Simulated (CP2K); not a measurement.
# C2H4BFO (SMILES CB(F)C=O) at GFN0-xTB

Aim: the energy difference between two shapes of C2H4BFO at GFN0-xTB, from 2 runs. 

The results are computed with CP2K 2026.2.

1 further run of the same task is left out (set aside as unsound or not needed).

**1. Starting point**

The species is C2H4BFO (9 atoms), meant as a singlet with charge 0. SMILES: `CB(F)C=O`. Geometry: relaxed at GFN2-xTB. This is one conformer, not always the lowest.

Bond lengths: C1–B2 1.571 Å, B2–F3 1.313 Å, B2–C4 1.617 Å, C4–O5 1.208 Å, C1–H6 1.087 Å, C1–H7 1.089 Å, C1–H8 1.089 Å, C4–H9 1.116 Å. Some angles: C1–B2–F3 120.6°, C1–B2–C4 121.9°, F3–B2–C4 117.5°, B2–C4–O5 125.5°, B2–C1–H6 112.9°, B2–C1–H7 111.0°, B2–C1–H8 111.0°, B2–C4–H9 116.0°, O5–C4–H9 118.5°, H6–C1–H7 108.1°.

**2. Energy and forces at GFN0-xTB**

Input file molecule.xyz:

```xyz
9

C      1.092360    -0.190850     0.579280
B      0.086940     0.105590    -0.590610
F      0.523890     0.312660    -1.811270
C     -1.510150     0.175010    -0.348720
O     -2.341080     0.369290    -1.203520
H      2.127900    -0.212300     0.251040
H      0.868530    -1.145000     1.053810
H      1.004620     0.555960     1.367110
H     -1.853010     0.029630     0.702890
```

Input file run.inp:

```
&GLOBAL
 PROJECT_NAME run
 RUN_TYPE ENERGY_FORCE
 PRINT_LEVEL MEDIUM
&END GLOBAL
&FORCE_EVAL
 METHOD QUICKSTEP
 &DFT
  CHARGE 0
  MULTIPLICITY 1
  &QS
   METHOD XTB
   EPS_DEFAULT 1.0E-10
   &XTB
    GFN_TYPE 0
    CHECK_ATOMIC_CHARGES F
   &END XTB
  &END QS
  &POISSON
   PERIODIC NONE
   POISSON_SOLVER ANALYTIC
  &END POISSON
  &SCF
   SCF_GUESS ATOMIC
   EPS_SCF 1.0E-06
   MAX_SCF 150
   ADDED_MOS 4
   &DIAGONALIZATION
    ALGORITHM STANDARD
   &END DIAGONALIZATION
   &MIXING
    METHOD DIRECT_P_MIXING
    ALPHA 0.4
   &END MIXING
   &SMEAR ON
    METHOD FERMI_DIRAC
    ELECTRONIC_TEMPERATURE [K] 300
   &END SMEAR
  &END SCF
  &PRINT
   &MOMENTS
    PERIODIC F
    REFERENCE COM
    MAX_MOMENT 1
   &END MOMENTS
   &MO ON
    ENERGIES T
    OCCUPATION_NUMBERS T
    NDIGITS 6
    &EACH
     QS_SCF 0
    &END EACH
    ADD_LAST NUMERIC
   &END MO
   &HIRSHFELD OFF
   &END HIRSHFELD
  &END PRINT
 &END DFT
 &SUBSYS
  &CELL
   ABC [angstrom] 16.5 13.7 15.2
   PERIODIC NONE
  &END CELL
  &TOPOLOGY
   COORD_FILE_NAME molecule.xyz
   COORD_FILE_FORMAT XYZ
   &CENTER_COORDINATES
   &END CENTER_COORDINATES
  &END TOPOLOGY
 &END SUBSYS
 &PRINT
  &FORCES ON
  &END FORCES
 &END PRINT
&END FORCE_EVAL
```

Started as:

```sh
$ OMP_NUM_THREADS=1 cp2k.psmp run.inp > run.out
```

The log of the run, cut to the lines that bear on the results:

```text
CP2K| version string:                                       CP2K version 2026.2
[...]
 GLOBAL| Method name                                                        CP2K
[...]
 GLOBAL| Run type                                                   ENERGY_FORCE
[...]
                             - Atoms:                                          9
[...]
                             - Spherical basis functions:                     28
[...]
 Number of electrons:                                                         28
[...]
  Fermi energy:                                                -0.33894022269705
[...]
 TB_DIPOLE| Moment [Debye]          1.15035555      -0.28628016       1.18021910
 TB_DIPOLE| Derivative [a.u.]       0.00000000       0.00000000       0.00000000
[...]
 ENERGY| Total FORCE_EVAL ( QS ) energy [hartree]            -14.938784363627311
 FORCES| Atomic forces [hartree/bohr]
 FORCES|   Atom     x               y               z               |f|
 FORCES|      1 -2.27459717E-03  1.13524075E-04  6.39621647E-04   2.36554345E-03
 FORCES|      2 -4.20686378E-02 -3.78846844E-03  3.54232273E-02   5.51264711E-02
 FORCES|      3  1.17784890E-02  4.61717707E-03 -2.81333937E-02   3.08470253E-02
 FORCES|      4  2.62686698E-02 -1.22639768E-03 -3.36094546E-03   2.65111866E-02
 FORCES|      5  6.73843930E-03 -3.83388684E-04 -7.61464447E-04   6.79215571E-03
 FORCES|      6 -4.15472026E-04  2.68958136E-04 -1.55930464E-03   1.63596651E-03
 FORCES|      7 -1.24047670E-03 -6.88241030E-04 -2.53552618E-03   2.90540035E-03
 FORCES|      8 -1.13696777E-03  1.67369082E-03 -2.18143465E-03   2.97533087E-03
 FORCES|      9  2.35055338E-03 -5.86854256E-04  2.46922019E-03   3.45926978E-03
 FORCES| Sum    -3.30031141E-16  6.61363325E-17  2.00794242E-16
 FORCES| Total atomic force                                       3.91934812E-16
[...]
```

It took 0.22 s on 1 thread of Arm Neoverse V2, shared host.

**3. The distorted shape**

Input file molecule.xyz:

```xyz
9

C      1.132542    -0.231390     0.499805
B      0.179191     0.024693    -0.672044
F      0.409143     0.303086    -1.791147
C     -1.581435     0.095145    -0.333972
O     -2.446579     0.310085    -1.262577
H      2.114380    -0.263227     0.253342
H      0.862859    -1.199049     1.062087
H      0.929527     0.508152     1.447758
H     -1.808459     0.062568     0.733252
```

Input file job.inp:

```
&GLOBAL
 PROJECT job
 RUN_TYPE ENERGY_FORCE
 PRINT_LEVEL MEDIUM
&END GLOBAL
&FORCE_EVAL
 METHOD Quickstep
 &DFT
  CHARGE 0
  MULTIPLICITY 1
  &QS
   METHOD XTB
   EPS_DEFAULT 1.0E-10
   &XTB
    GFN_TYPE 0
    CHECK_ATOMIC_CHARGES F
   &END XTB
  &END QS
  &POISSON
   PERIODIC NONE
   POISSON_SOLVER ANALYTIC
  &END POISSON
  &SCF
   SCF_GUESS ATOMIC
   EPS_SCF 1.0E-06
   MAX_SCF 150
   ADDED_MOS 4
   &DIAGONALIZATION
    ALGORITHM STANDARD
   &END DIAGONALIZATION
   &MIXING
    METHOD DIRECT_P_MIXING
    ALPHA 0.4
   &END MIXING
   &SMEAR ON
    METHOD FERMI_DIRAC
    ELECTRONIC_TEMPERATURE [K] 300
   &END SMEAR
  &END SCF
  &PRINT
   &MOMENTS
    PERIODIC F
    REFERENCE COM
    MAX_MOMENT 1
   &END MOMENTS
   &MO ON
    ENERGIES T
    OCCUPATION_NUMBERS T
    NDIGITS 6
    &EACH
     QS_SCF 0
    &END EACH
    ADD_LAST NUMERIC
   &END MO
   &HIRSHFELD OFF
   &END HIRSHFELD
  &END PRINT
 &END DFT
 &SUBSYS
  &CELL
   ABC [angstrom] 16.6 13.7 15.2
   PERIODIC NONE
  &END CELL
  &TOPOLOGY
   COORD_FILE_NAME molecule.xyz
   COORD_FILE_FORMAT XYZ
   &CENTER_COORDINATES
   &END CENTER_COORDINATES
  &END TOPOLOGY
 &END SUBSYS
 &PRINT
  &FORCES ON
  &END FORCES
 &END PRINT
&END FORCE_EVAL
```

Started as:

```sh
$ OMP_NUM_THREADS=1 cp2k.psmp job.inp > job.out
```

The log of the run, cut to the lines that bear on the results:

```text
CP2K| version string:                                       CP2K version 2026.2
[...]
 GLOBAL| Method name                                                        CP2K
[...]
 GLOBAL| Run type                                                   ENERGY_FORCE
[...]
                             - Atoms:                                          9
[...]
                             - Spherical basis functions:                     28
[...]
 Number of electrons:                                                         28
[...]
  Fermi energy:                                                -0.34532760311992
[...]
 TB_DIPOLE| Moment [Debye]          3.62758230      -0.45946686       0.28043104
 TB_DIPOLE| Derivative [a.u.]       0.00000000       0.00000000       0.00000000
[...]
 ENERGY| Total FORCE_EVAL ( QS ) energy [hartree]            -14.869955513697448
 FORCES| Atomic forces [hartree/bohr]
 FORCES|   Atom     x               y               z               |f|
 FORCES|      1 -6.92188254E-02 -4.21553213E-03  8.86694540E-02   1.12566818E-01
 FORCES|      2 -1.05148880E-01 -3.45114478E-02  1.73453433E-01   2.05750870E-01
 FORCES|      3  4.52695457E-02  4.22302404E-02 -1.78722720E-01   1.89141576E-01
 FORCES|      4  7.23443783E-03  1.37451088E-02 -7.47591700E-02   7.63557373E-02
 FORCES|      5  5.87811197E-02 -1.67455442E-02  7.01932337E-02   9.30737522E-02
 FORCES|      6  5.70093968E-02  2.38802502E-03 -1.21816092E-02   5.83452276E-02
 FORCES|      7  7.05208344E-03  1.92757487E-02 -2.31027487E-02   3.09034523E-02
 FORCES|      8  1.20329469E-02 -2.17044799E-02 -4.73981562E-02   5.35019763E-02
 FORCES|      9 -1.30118248E-02 -4.62118896E-04  3.84828315E-03   1.35768340E-02
 FORCES| Sum     5.72458747E-17 -1.09395999E-16 -3.66894015E-16
 FORCES| Total atomic force                                       3.87112120E-16
[...]
```

Wall time 0.22 s (1 thread of Arm Neoverse V2, shared host).

**4. Results**

Level: GFN0-xTB.

```
                                                  quantity         value
                                 first shape: total energy  -14.93878 Eh
    first shape: dipole moment (from atomic charges alone)        1.67 D
                                  first shape: HOMO energy     -10.46 eV
                                  first shape: LUMO energy      -8.33 eV
                                first shape: HOMO–LUMO gap       2.13 eV
                            first shape: dispersion energy  -4.60 kJ/mol
                     first shape: largest force on an atom    2.835 eV/Å
                             distorted shape: total energy  -14.86996 Eh
distorted shape: dipole moment (from atomic charges alone)        3.67 D
                              distorted shape: HOMO energy     -10.35 eV
                              distorted shape: LUMO energy      -8.50 eV
                            distorted shape: HOMO–LUMO gap       1.85 eV
                        distorted shape: dispersion energy  -4.59 kJ/mol
                 distorted shape: largest force on an atom   10.580 eV/Å
                    energy change with the atoms displaced      1.873 eV
```

What this shows: With the atoms displaced the energy rises by 1.87 eV (43 kcal/mol). The first shape isn't relaxed at this level, so the change isn't measured from a minimum. The largest force (first shape) is 2.83 eV/Å: the shape isn't a stationary point for this species at this level. The dipole (first shape) comes from point charges on the atoms alone, without atomic dipoles, so it is partial. The dipole (distorted shape) comes from point charges on the atoms alone, without atomic dipoles, so it is partial.
